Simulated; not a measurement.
# A Ag vacancy in chalcopyrite AgGaS2, 63 atoms, charge −1

Aim: the barrier for an atom's jump, from a relaxed start and a climbing-image band; single points by other levels frame it (PBEsol and HSE06).

All numbers are computed with an electronic-structure code (PAW, plane waves).

## Step 1: Starting point

63 atoms (15 Ag, 16 Ga, 32 S); a = 11.304 Å, b = 11.304 Å, c = 10.496 Å, α = 90.00°, β = 90.00°, γ = 90.00°. All atoms were shaken off their sites by about 0.02 Å along each axis. Defect site 1: (0.500, 0.250, 0.250).

Plan of the steps: (2) PBEsol relaxation at the single k point (¼, ¼, ¼), on 1 × NVIDIA GB200 with 8 threads of Arm Neoverse-V2; (3) HSE06 single point at the single k point (¼, ¼, ¼), on 1 × NVIDIA GB200 with 8 threads of Arm Neoverse-V2; (4) PBEsol band at the single k point (¼, ¼, ¼), on 1 × NVIDIA GB200 with 8 threads of Arm Neoverse-V2; (5) HSE06 single point at the single k point (¼, ¼, ¼), on 1 × NVIDIA GB200 with 8 threads of Arm Neoverse-V2.

## Step 2: Relaxing the atoms with PBEsol

The input, in.yaml:

```yaml
crystal:
  lattice:
    - [11.304185, 0.000002, -0.000026]
    - [0.000002, 11.304185, -0.000026]
    - [-0.000023, -0.000023, 10.495578]
  atoms:
    - { symbol: Ag, position: [0.000987, 0.001251, 0.998004] }
    - { symbol: Ag, position: [0.999152, 0.497529, 0.002090] }
    - { symbol: Ag, position: [0.498442, 0.998331, 0.998672] }
    - { symbol: Ag, position: [0.499418, 0.500679, 0.999937] }
    - { symbol: Ag, position: [0.000127, 0.253343, 0.251457] }
    - { symbol: Ag, position: [0.997897, 0.750266, 0.247761] }
    - { symbol: Ag, position: [0.500372, 0.751953, 0.249274] }
    - { symbol: Ag, position: [0.251511, 0.001759, 0.753988] }
    - { symbol: Ag, position: [0.248725, 0.498905, 0.750381] }
    - { symbol: Ag, position: [0.749345, 0.998728, 0.750508] }
    - { symbol: Ag, position: [0.751057, 0.503318, 0.752894] }
    - { symbol: Ag, position: [0.248399, 0.249834, 0.495998] }
    - { symbol: Ag, position: [0.249704, 0.748065, 0.500012] }
    - { symbol: Ag, position: [0.751803, 0.252799, 0.502446] }
    - { symbol: Ag, position: [0.749620, 0.751553, 0.495457] }
    - { symbol: Ga, position: [0.999567, 0.997548, 0.500341] }
    - { symbol: Ga, position: [0.000144, 0.501266, 0.500218] }
    - { symbol: Ga, position: [0.502198, 0.000832, 0.501828] }
    - { symbol: Ga, position: [0.499637, 0.497918, 0.499655] }
    - { symbol: Ga, position: [0.248706, 0.000006, 0.251051] }
    - { symbol: Ga, position: [0.248216, 0.499498, 0.249184] }
    - { symbol: Ga, position: [0.750729, 0.997739, 0.247501] }
    - { symbol: Ga, position: [0.749673, 0.499959, 0.250827] }
    - { symbol: Ga, position: [0.251965, 0.250626, 0.999880] }
    - { symbol: Ga, position: [0.247572, 0.751548, 0.999078] }
    - { symbol: Ga, position: [0.750891, 0.249925, 0.996015] }
    - { symbol: Ga, position: [0.748587, 0.750213, 0.003288] }
    - { symbol: Ga, position: [0.999883, 0.253771, 0.750805] }
    - { symbol: Ga, position: [0.001613, 0.752563, 0.750437] }
    - { symbol: Ga, position: [0.498342, 0.249538, 0.749164] }
    - { symbol: Ga, position: [0.502202, 0.751648, 0.752301] }
    - { symbol: S, position: [0.141528, 0.125371, 0.126569] }
    - { symbol: S, position: [0.140272, 0.623708, 0.122213] }
    - { symbol: S, position: [0.642238, 0.124499, 0.126417] }
    - { symbol: S, position: [0.639181, 0.625356, 0.123384] }
    - { symbol: S, position: [0.107323, 0.121827, 0.622440] }
    - { symbol: S, position: [0.109075, 0.624797, 0.623849] }
    - { symbol: S, position: [0.607149, 0.124368, 0.628023] }
    - { symbol: S, position: [0.608975, 0.624951, 0.626776] }
    - { symbol: S, position: [0.359375, 0.373357, 0.126722] }
    - { symbol: S, position: [0.358168, 0.874431, 0.127196] }
    - { symbol: S, position: [0.859164, 0.373681, 0.123361] }
    - { symbol: S, position: [0.858842, 0.878157, 0.126184] }
    - { symbol: S, position: [0.374681, 0.109554, 0.376469] }
    - { symbol: S, position: [0.375045, 0.610427, 0.375160] }
    - { symbol: S, position: [0.877562, 0.108019, 0.376831] }
    - { symbol: S, position: [0.872074, 0.609176, 0.377892] }
    - { symbol: S, position: [0.124235, 0.390300, 0.374602] }
    - { symbol: S, position: [0.125885, 0.891859, 0.375663] }
    - { symbol: S, position: [0.628075, 0.389540, 0.376037] }
    - { symbol: S, position: [0.623116, 0.894703, 0.374732] }
    - { symbol: S, position: [0.123441, 0.356589, 0.875482] }
    - { symbol: S, position: [0.124617, 0.860245, 0.874392] }
    - { symbol: S, position: [0.624810, 0.359348, 0.875072] }
    - { symbol: S, position: [0.626119, 0.860016, 0.876518] }
    - { symbol: S, position: [0.388880, 0.375771, 0.625111] }
    - { symbol: S, position: [0.391034, 0.873065, 0.624075] }
    - { symbol: S, position: [0.889372, 0.377717, 0.624496] }
    - { symbol: S, position: [0.888684, 0.874266, 0.628357] }
    - { symbol: S, position: [0.376561, 0.142817, 0.874302] }
    - { symbol: S, position: [0.374865, 0.640885, 0.872558] }
    - { symbol: S, position: [0.876482, 0.144791, 0.873475] }
    - { symbol: S, position: [0.875586, 0.639990, 0.877319] }
  symmetry: { detect: false }
kpoints:
  mp_grid: { grid: [1, 1, 1], shift: [0.25, 0.25, 0.25] }
hamiltonian:
  xc: pbesol
total_charge: -1
scf:
  occupations: { method: fermi_dirac, width: 0.01 }
relax:
  f_tol: 0.03
  max_steps: 80
  escape_saddle: false
  adjacent_minimum: "off"
output:
  forces: true
  eigenvalues: true
  populations: true
  charged_corrections: { epsilon: 9 }
```

Launch:

```sh
dft run in.yaml --threads 8 --pin off --max-ram 118750MiB --runs-dir r --events-out ev --progress --plain --backend cuda --devices 0, --max-vram 170GiB
```

Further steps of the session: HSE06 on the final geometry; The band; Single point with HSE06.

What does the calculation give? Wanted: for each run, top filled to lowest empty.

**Answer**, as computed:

| level | time | top filled to lowest empty (eV) |
| --- | --- | --- |
| PBEsol, relaxation | 4.8 s (GPU) | 1.96 |
| HSE06 | 26 s (GPU) | 3.18 |
| HSE06, at the band's top | 27 s (GPU) | 3.19 |

```
                   quantity                             value
                 relaxation  6 recorded steps, 0.49 eV gained
              largest shift                      0.23 Å (S50)
barrier forwards, backwards                     0.51, 0.51 eV
                       jump                      Ag by 3.65 Å
            band iterations                                 8
    top less start by HSE06                           0.53 eV
```

The relaxation lowers the energy by 0.49 eV; the largest shift is 0.23 Å (S50). The PBEsol barrier is 0.51 eV forwards and 0.51 eV back, about 20 times kT at 300 K, without charge corrections. The cell's size and k points aren't converged for it. The top is a first-order saddle. On the same two geometries HSE06 gives 0.53 eV. At the same k points, PBEsol gives a spacing 1.22 eV smaller than the 3.18 eV of HSE06. In a defect cell this spacing can involve defect levels, so it need not be the gap.
